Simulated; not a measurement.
# In2W: a trial structure relaxed, part 2 of 2

Aim: relax In2W from this start, CaC2 type (I4/mmm, No. 139), and see where it ends.

DFT PBE, scalar-relativistic, plane waves, PAW.

### Step 4. Full relaxation

File input.yaml:

```yaml
crystal:
  lattice:
    - [-1.7601907771, 1.7601907771, 4.8653354661]
    - [1.7601907771, -1.7601907771, 4.8653354661]
    - [1.7601907771, 1.7601907771, -4.8653354661]
  atoms:
    - { symbol: In, position: [0.6561437663, 0.6561437663, 0.0] }
    - { symbol: In, position: [0.3438562337, 0.3438562337, 0.0] }
    - { symbol: W, position: [0.0, 0.0, 0.0] }
basis:
  ecutwfc: 420
kpoints:
  mp_grid: { grid: [18, 18, 18] }
hamiltonian:
  xc: pbe
scf:
  occupations: { method: gaussian, width: 0.1 }
output:
  forces: true
  stress: true
  eigenvalues: true
relax:
  adjacent_minimum: "off"
  f_tol: 0.01
  max_steps: 80
  cell: { stress_tol: 0.05 }
```

Started as:

```sh
> dft run input.yaml --threads 1 --pin off --max-ram 2560MiB --backend cpu --events-out ev --progress --plain --runs-dir out
```

What it wrote:

```text
Warning: RAYON_NUM_THREADS=1 ignored (pool sized by the plan → 1); use --threads N
basis.fft_grid_basis auto: the FFT boxes are laid along the combinations [[1, 0, 1], [0, 1, 1], [0, 0, 1]] of the cell's own vectors, 3.520, 3.520 and 5.465 Å long. The dense box has 24×24×40 points. Along the cell's own vectors, as sized, it would have 40×40×40, 2.78 times as many. Of the 16 symmetry operations that the crystal satisfies within crystal.symmetry.tolerance (time reversal apart; of a slab, those that keep its plane) the dense box along the cell's own vectors carries 16, and the one as laid loses 12 of those. basis.fft_grid_basis: typed keeps the cell's own vectors: state it where this run's energies or levels are differenced outside the engine with another run's, or held beside a run that keeps those vectors.
Engine: dft, aarch64-unknown-linux-gnu
Pseudopotentials: kind: paw
Pseudopotential: In, paw, valence charge 13, recommended cutoff 420 eV (normal), In.paw
Pseudopotential: W, paw, valence charge 14, recommended cutoff 420 eV (normal), W.paw
Functional definition: PBE
  parameter kappa = 0.804
  parameter beta = 0.06672455060314922
  exchange = pbe_x(kappa = kappa, mu = beta*pi^2/3)
  correlation = pbe_c(beta = beta)
Crystal: 3 atoms, lattice volume = 60.297 Å³
Basis set: ecut = 420 eV, 1177 PW (Γ), FFT grids on a1+a3, a2+a3, a3, exchange–correlation on 48×48×80 points (8 copies of the dense FFT grid, shifted against one another)
Bands: 24, of which v1, the nominal top of the filled ones, is band 20 counted from 1 (19 counted from 0)
Symmetry: 16 space group operations
Space group: I4/mmm (ITA 139), of the structure as read, at distance tolerance 3.9e-5 Å
k-points: 480 of 5832
Non-local potential: In, projectors of the file, l = 0: 2, l = 1: 2, l = 2: 2, l = 3: 2
Non-local potential: W, projectors of the file, l = 0: 3, l = 1: 2, l = 2: 2, l = 3: 1
PAW form: soft (Blöchl's): semilocal exchange-correlation on the pseudo side does not see the compensation charge
PAW one-centre angular grid: In, 590 points (default); XC on 64 Gauss nodes
PAW one-centre angular grid: W, 590 points (default); XC on 64 Gauss nodes
Initial density: superposition of atomic densities (neutral atoms: chi_scale 0, normalization atom), corrected by the library's trained network
Initial wavefunctions: pseudopotential atomic-orbital guess
Functional: x = pbe(κ = 0.804, μ = 0.2195149727645171), c = pbe(β = 0.06672455060314922)
SCF iter   1: F=—  HF=-21578.291992 eV  |F-HF|=—  |Δ(HF+E_count)|=         —  Δρ=9.05e-3  dr2=2.93e-2  ethr=1.77e-3  ⟨swp⟩=5.7  Hψ=54132  notcnv=0
preconditioner: auto → Kerker (q_TF=auto, 2.548 Å⁻¹)  [metal: Δε(μ)=0.006 eV  Ē_g=12.372 eV  σ=0.100 eV  W_gap=0.04  n_scr=14 (ndim 8)  ℏωp=27.1 eV  f_vac=0.000  D(μ)=2.18/eV (n_scr^D=14)]
SCF iter   2: F=—  HF=-21578.287586 eV  |F-HF|=—  |Δ(HF+E_count)|=   4.41e-3  Δρ=5.00e-3  dr2=1.01e-2  ethr=7.33e-5  ⟨swp⟩=1.0  Hψ=15370  notcnv=0
SCF iter   3: F=—  HF=-21578.285923 eV  |F-HF|=—  |Δ(HF+E_count)|=   1.66e-3  Δρ=6.89e-4  dr2=3.09e-4  ethr=2.53e-5  ⟨swp⟩=2.0  Hψ=14020  notcnv=0
SCF iter   4: F=—  HF=-21578.285880 eV  |F-HF|=—  |Δ(HF+E_count)|=   4.30e-5  Δρ=2.21e-4  dr2=5.60e-5  ethr=7.72e-7  ⟨swp⟩=2.1  Hψ=14604  notcnv=0
SCF iter   5: F=—  HF=-21578.285871 eV  |F-HF|=—  |Δ(HF+E_count)|=   8.44e-6  Δρ=5.56e-5  dr2=1.58e-6  ethr=1.40e-7  ⟨swp⟩=2.0  Hψ=13585  notcnv=0
SCF iter   6: F=—  HF=-21578.285871 eV  |F-HF|=—  |Δ(HF+E_count)|=   5.78e-8  Δρ=1.15e-5  dr2=1.18e-7  ethr=3.95e-9  ⟨swp⟩=2.1  Hψ=15031  notcnv=0
SCF iter   7: F=-21578.285871 eV  HF=-21578.285871 eV  |F-HF|=2.98e-10  |Δ(HF+E_count)|=  7.79e-10  Δρ=2.17e-6  dr2=2.36e-9  ethr=2.50e-10  ⟨swp⟩=4.3  Hψ=40351  notcnv=0
the search or the solves at the SCF's close seem to have found levels that the self-consistency loop had missed (the run counts 1). By its estimate they hold under 1e-12 electrons; where the run keeps them, the occupations were computed again with them
SCF 1 converged in 7 iterations: F = -21578.285871 eV  dr2 = 2.36e-9
relax step   1: F+E_penalty+E_count = -21578.28587105 eV  Δ(F+E_penalty+E_count) = +0.000e0 eV  max|allowed force component| = 6.933e-2 eV/Å  Δτ_max = 0.0000 Å  P = -0.161 GPa  Ω = 60.297 Å³  (7 SCF iters, dr2 threshold 1.00e-7 eV, accepted)
Crystal: 3 atoms, lattice volume = 60.205 Å³
Basis set: ecut = 420 eV, 1161 PW (Γ), FFT grids on a1+a3, a2+a3, a3, exchange–correlation on 48×48×80 points (8 copies of the dense FFT grid, shifted against one another)
Initial density: handed on by an earlier stage of this run
Initial wavefunctions: those handed on with the density
iter 1 solved again at ethr=1.15e-5 eV; its pass at ethr=3.10e-3 eV (dr2=4.61e-3 eV) is discarded
SCF iter   1: F=—  HF=-21578.286801 eV  |F-HF|=—  |Δ(HF+E_count)|=         —  Δρ=1.81e-3  dr2=4.80e-3  ethr=1.15e-5  ⟨swp⟩=3.0  Hψ=61694  notcnv=0
preconditioner: auto → Kerker (q_TF=auto, 2.549 Å⁻¹)  [metal: Δε(μ)=0.005 eV  Ē_g=12.363 eV  σ=0.100 eV  W_gap=0.03  n_scr=14 (ndim 8)  ℏωp=27.1 eV  f_vac=0.000  D(μ)=2.19/eV (n_scr^D=14)]
SCF iter   2: F=—  HF=-21578.286069 eV  |F-HF|=—  |Δ(HF+E_count)|=   7.32e-4  Δρ=6.53e-4  dr2=5.83e-4  ethr=1.15e-5  ⟨swp⟩=2.0  Hψ=12744  notcnv=0
SCF iter   3: F=—  HF=-21578.285942 eV  |F-HF|=—  |Δ(HF+E_count)|=   1.27e-4  Δρ=2.51e-4  dr2=1.13e-4  ethr=1.46e-6  ⟨swp⟩=1.4  Hψ=13210  notcnv=0
SCF iter   4: F=—  HF=-21578.285919 eV  |F-HF|=—  |Δ(HF+E_count)|=   2.31e-5  Δρ=8.27e-5  dr2=4.50e-6  ethr=2.81e-7  ⟨swp⟩=2.9  Hψ=19685  notcnv=0
SCF iter   5: F=-21578.285917 eV  HF=-21578.285917 eV  |F-HF|=1.62e-7  |Δ(HF+E_count)|=   1.49e-6  Δρ=1.72e-5  dr2=2.41e-7  ethr=7.50e-10  ⟨swp⟩=3.6  Hψ=52094  notcnv=0
the search or the solves at the SCF's close seem to have found levels that the self-consistency loop had missed (the run counts 1). By its estimate they hold under 1e-12 electrons; where the run keeps them, the occupations were computed again with them
SCF 2 converged in 5 iterations: F = -21578.285917 eV  dr2 = 2.41e-7
relax step   2: F+E_penalty+E_count = -21578.28591685 eV  Δ(F+E_penalty+E_count) = -4.580e-5 eV  max|allowed force component| = 8.024e-2 eV/Å  Δτ_max = 0.0148 Å  P = +0.349 GPa  Ω = 60.205 Å³  energy of the carried Pulay correction = +3.503e-5 eV  (5 SCF iters, dr2 threshold 3.00e-7 eV, accepted)
Crystal: 3 atoms, lattice volume = 60.307 Å³
iter 1 solved again at ethr=2.46e-6 eV; its pass at ethr=3.10e-3 eV (dr2=9.83e-4 eV) is discarded
SCF iter   1: F=—  HF=-21578.286767 eV  |F-HF|=—  |Δ(HF+E_count)|=         —  Δρ=8.24e-4  dr2=9.89e-4  ethr=2.46e-6  ⟨swp⟩=2.7  Hψ=59382  notcnv=0
preconditioner: auto → Kerker (q_TF=auto, 2.548 Å⁻¹)  [metal: Δε(μ)=0.002 eV  Ē_g=12.373 eV  σ=0.100 eV  W_gap=0.01  n_scr=14 (ndim 8)  ℏωp=27.0 eV  f_vac=0.000  D(μ)=2.24/eV (n_scr^D=16)]
SCF iter   2: F=—  HF=-21578.286618 eV  |F-HF|=—  |Δ(HF+E_count)|=   1.49e-4  Δρ=2.93e-4  dr2=1.12e-4  ethr=2.46e-6  ⟨swp⟩=2.0  Hψ=12573  notcnv=0
SCF iter   3: F=—  HF=-21578.286594 eV  |F-HF|=—  |Δ(HF+E_count)|=   2.35e-5  Δρ=1.10e-4  dr2=2.04e-5  ethr=2.81e-7  ⟨swp⟩=1.6  Hψ=15173  notcnv=0
SCF iter   4: F=—  HF=-21578.286590 eV  |F-HF|=—  |Δ(HF+E_count)|=   4.10e-6  Δρ=3.47e-5  dr2=7.68e-7  ethr=5.09e-8  ⟨swp⟩=2.7  Hψ=19370  notcnv=0
SCF iter   5: F=-21578.286590 eV  HF=-21578.286590 eV  |F-HF|=4.13e-8  |Δ(HF+E_count)|=   2.48e-7  Δρ=7.09e-6  dr2=5.68e-8  ethr=7.50e-10  ⟨swp⟩=5.6  Hψ=49378  notcnv=0
SCF 3 converged in 5 iterations: F = -21578.286590 eV  dr2 = 5.68e-8
relax step   3: F+E_penalty+E_count = -21578.28658982 eV  Δ(F+E_penalty+E_count) = -6.730e-4 eV  max|allowed force component| = 2.420e-3 eV/Å  Δτ_max = 0.0062 Å  P = +0.016 GPa  Ω = 60.307 Å³  energy of the carried Pulay correction = -3.833e-6 eV  (5 SCF iters, dr2 threshold 3.00e-7 eV, accepted)
Crystal: 3 atoms, lattice volume = 60.317 Å³
iter 1 solved again at ethr=4.19e-9 eV; its pass at ethr=3.10e-3 eV (dr2=1.68e-6 eV) is discarded
SCF iter   1: F=—  HF=-21578.286613 eV  |F-HF|=—  |Δ(HF+E_count)|=         —  Δρ=4.78e-5  dr2=1.20e-6  ethr=4.19e-9  ⟨swp⟩=3.0  Hψ=67533  notcnv=0
preconditioner: auto → Kerker (q_TF=auto, 2.548 Å⁻¹)  [metal: Δε(μ)=0.001 eV  Ē_g=12.365 eV  σ=0.100 eV  W_gap=0.01  n_scr=14 (ndim 8)  ℏωp=27.0 eV  f_vac=0.000  D(μ)=2.24/eV (n_scr^D=16)]
SCF iter   2: F=—  HF=-21578.286614 eV  |F-HF|=—  |Δ(HF+E_count)|=   9.53e-7  Δρ=2.79e-5  dr2=4.56e-7  ethr=3.01e-9  ⟨swp⟩=1.0  Hψ=11520  notcnv=0
SCF iter   3: F=-21578.286614 eV  HF=-21578.286614 eV  |F-HF|=4.96e-9  |Δ(HF+E_count)|=   5.86e-8  Δρ=5.10e-6  dr2=1.70e-8  ethr=6.33e-11  ⟨swp⟩=3.9  Hψ=47036  notcnv=0
SCF 4 converged in 3 iterations: F = -21578.286614 eV  dr2 = 1.70e-8
relax step   4: F+E_penalty+E_count = -21578.28661389 eV  Δ(F+E_penalty+E_count) = -2.407e-5 eV  max|allowed force component| = 1.342e-3 eV/Å  Δτ_max = 0.0002 Å  P = +0.006 GPa  Ω = 60.317 Å³  energy of the carried Pulay correction = -7.738e-6 eV  (3 SCF iters, dr2 threshold 2.53e-8 eV, accepted)
Initial wavefunctions: pseudopotential atomic-orbital guess (no wavefunctions were taken with the density)
iter 1 solved again at ethr=2.99e-8 eV; its pass at ethr=3.10e-3 eV (dr2=1.19e-5 eV) is discarded
SCF iter   1: F=—  HF=-21578.286618 eV  |F-HF|=—  |Δ(HF+E_count)|=         —  Δρ=4.54e-5  dr2=4.64e-8  ethr=2.99e-8  ⟨swp⟩=3.2  Hψ=83949  notcnv=0
SCF iter   2: F=—  HF=-21578.286624 eV  |F-HF|=—  |Δ(HF+E_count)|=   5.78e-6  Δρ=2.31e-5  dr2=1.52e-8  ethr=1.16e-10  ⟨swp⟩=2.1  Hψ=20354  notcnv=0
SCF iter   3: F=—  HF=-21578.286625 eV  |F-HF|=—  |Δ(HF+E_count)|=   1.03e-6  Δρ=1.05e-6  dr2=6.65e-10  ethr=3.80e-11  ⟨swp⟩=1.0  Hψ=11530  notcnv=0
SCF iter   4: F=—  HF=-21578.286625 eV  |F-HF|=—  |Δ(HF+E_count)|=  6.18e-11  Δρ=4.92e-7  dr2=1.07e-10  ethr=1.66e-12  ⟨swp⟩=2.0  Hψ=13308  notcnv=0
SCF iter   5: F=-21578.286625 eV  HF=-21578.286625 eV  |F-HF|=7.28e-12  |Δ(HF+E_count)|=  2.36e-10  Δρ=7.29e-8  dr2=3.19e-12  ethr=1.00e-12  ⟨swp⟩=6.2  Hψ=53589  notcnv=0
SCF 5 converged in 5 iterations: F = -21578.286625 eV  dr2 = 3.19e-12
relax step   5: F+E_penalty+E_count = -21578.28662506 eV  Δ(F+E_penalty+E_count) = -1.117e-5 eV  max|allowed force component| = 1.335e-3 eV/Å  Δτ_max = 0.0000 Å  P = +0.006 GPa  Ω = 60.317 Å³  stress off target by 3.39e-2 GPa  SCF on the basis re-selected at this cell (its energy is not comparable with the rows above)  (5 SCF iters)
basis re-selected at this cell: Δ(F+E_penalty+E_count) = -1.117e-5 eV, ΔP = -0.000 GPa vs the last step (what re-selecting the basis moved, of the pressure what is left beyond the Pulay correction that the steps carried, after the strain that the cell walked since its last selection, with what the two solves' SCF thresholds leave and, on support functions, any second-order correction that the steps lacked; it is no measure of the basis error at this ecutwfc). This SCF's stress stands 3.39e-2 GPa from its target on what of the cell is left free (relax.cell.stress_tol is 5.00e-2 GPa) and its largest allowed force component is 1.34e-3 eV/Å (relax.f_tol is 1.00e-2 eV/Å): within both
SCF converged after 5 iterations
Free energy (F): -21578.286625 eV
Harris-Foulkes:  -21578.286625 eV  (|F-HF|=7.28e-12)
Internal energy: -21578.275435 eV  (E = F + TS)
E sigma→0 (E₀):  -21578.281030 eV
Entropy (-TS):   -0.011190 eV (-3.730 meV/atom)
Fermi energy:    14.708639 eV
--- Per-component energies (eV) ---
  E_band       = -103.494895
  E_kinetic    = 935.969045
  E_local      = -2621.507825  (includes V_loc(G=0)·N_el)
  E_nonlocal   = 736.105735
  E_hartree    = 1007.576890
  E_xc         = -697.076100
  E_vxc        = -437.010601  (∫ρ·V_xc dr)
  E_paw        = -16872.624621  (= ΣΔE_a)
  E_vpaw       = -732.205057  (= ΣTr[D̂ρ^β])
  E_aug_tail   = -0.000007  (compensation charges beyond the density's cutoff)
  E_ewald      = -4066.718552
  E_smearing   = -0.011190  (= −TS)
  E_closure    = -0.000000  (closes the sum)
  Σ components = -21578.286625   (vs F -21578.286625, Δ=0.00e0)
--- Forces (eV/Å), atoms counted from 1 ---
  atom   1  In    -0.00000000    -0.00000000    -0.00133519
  atom   2  In     0.00000000    -0.00000000     0.00133519
  atom   3  W      0.00000000    -0.00000000     0.00000000
  max |Σ_I F_I| component: 1.39e-17 eV/Å
--- Stress (GPa, compression-positive) ---
       -0.007673      -0.000000       0.000000
       -0.000000      -0.007673      -0.000000
        0.000000      -0.000000       0.033901
  P = ⅓ Tr σ = 0.0062 GPa (0.062 kbar)
--- Band table (eV; the first three rows and the last of 480) ---
  k-point 0: bands = ["-58.9555", "-23.2424", "-23.1267", "-23.1267", "0.4060", "0.5609", "0.5784", "0.5792", "0.5889", "0.5889", "0.6351", "0.7627", "0.7627", "0.8560", "4.7135", "10.6976", "12.2662", "13.2020", "14.2962", "14.2962", "15.9442", "17.1687", "20.3921", "20.3921"]
  k-point 1: bands = ["-58.9554", "-23.2420", "-23.1288", "-23.1286", "0.4154", "0.5524", "0.5795", "0.5812", "0.5878", "0.5961", "0.6362", "0.7518", "0.7677", "0.8540", "4.8036", "10.7924", "12.1789", "13.2281", "14.1906", "14.4781", "15.7944", "17.1564", "19.8049", "20.0114"]
  k-point 2: bands = ["-58.9551", "-23.2408", "-23.1346", "-23.1342", "0.4409", "0.5196", "0.5846", "0.5857", "0.5869", "0.6165", "0.6401", "0.7248", "0.7810", "0.8524", "5.0734", "11.0616", "12.0051", "13.3073", "13.8920", "14.9119", "15.3442", "17.1243", "18.7197", "19.4603"]
  k-point 479: bands = ["-58.9555", "-23.2431", "-23.1267", "-23.1267", "0.2663", "0.3580", "0.4705", "0.4705", "0.5937", "0.6836", "0.8219", "0.8852", "0.8852", "0.9038", "6.4679", "6.6612", "13.1969", "14.3330", "14.9786", "14.9786", "15.9408", "17.3703", "17.3703", "19.4151"]
--- Relaxed structure (4 steps of the walk, 4 accepted, 1 SCFs on fresh bases) ---
  F+E_penalty+E_count = -21578.28662506 eV   max|allowed force component| = 1.335e-3 eV/Å   (the final SCF, on the basis selected at the relaxed cell)
  cell:  # Å, volume = 60.3168 Å³
    - [-1.7571159418039657, 1.7571159418039657, 4.884019694928056]
    - [1.7571159418039657, -1.7571159418039657, 4.884019694928056]
    - [1.7571159418039657, 1.7571159418039657, -4.884019694928056]
  atoms:
    - { symbol: In, position: [0.6552326258937355, 0.6552326258937355, -2.5194410554178907e-35] }
    - { symbol: In, position: [0.3447673741062645, 0.3447673741062645, -1.957277521748492e-35] }
    - { symbol: W, position: [-1.207062043007973e-19, -1.207062043007973e-19, 1.2893419222015551e-35] }
```

It took 2.8 min on 1 thread of Arm Neoverse V2, shared host; peak memory 0.78 GiB.

Relaxation path:

| step | E - E(step 1) (eV/cell) | largest force component (eV/Å) | pressure (GPa) | volume (Å³) |
| --- | --- | --- | --- | --- |
| 1 | 0.0000 | 0.0693 | -0.16 | 60.30 |
| 2 | 0.0000 | 0.0802 | 0.35 | 60.20 |
| 3 | -0.0007 | 0.0024 | 0.02 | 60.31 |
| 4 | -0.0007 | 0.0013 | 0.01 | 60.32 |
| 5 | -0.0008 | 0.0013 | 0.01 | 60.32 |

Step 1 is the start. Step 5 repeats the geometry before it on a plane-wave basis chosen anew for that cell, so its energy need not be comparable with the rows above.

Lengths and angles in the start's conventional setting:

|  | before | after | change |
| --- | --- | --- | --- |
| a (Å) | 3.520 | 3.514 | -0.2 % |
| b (Å) | 3.520 | 3.514 | -0.2 % |
| c (Å) | 9.731 | 9.768 | +0.4 % |
| volume (Å³/atom) | 20.10 | 20.11 | 0.0 % |
| shortest distance (Å) | 2.916 | 2.911 | -0.2 % |
| space group (0.01 Å) | I4/mmm | I4/mmm | same |

Forces and stress were held to the start's 16 operations: a distortion of lower symmetry was not tested.

### Step 5. Results

This closing draws on all 2 parts. Changes of volume or cell count from the first structure of part 1.

Formation energies count from the elements, computed with the same settings in runs not shown here.

```
                          quantity                                                                      value
               cell (conventional)  a = 3.514 Å, b = 3.514 Å, c = 9.768 Å, α = 90.00°, β = 90.00°, γ = 90.00°
                       space group                                                           I4/mmm (No. 139)
                            volume                                                              20.11 Å³/atom
                   gap on the mesh                                                               none (metal)
formation energy from the elements                                                             +0.745 eV/atom
```

The space group stayed I4/mmm, and from the first guess the volume went from 22.63 to 20.11 Å³/atom. The formation energy of +0.74 eV/atom is positive, so the elements lie lower than this structure; another structure of the compound can lie lower. Spin-orbit coupling is left out for W. Where forces pass 15 eV/Å atoms stand far too close, the PAW spheres overlap strongly and those numbers are rough.
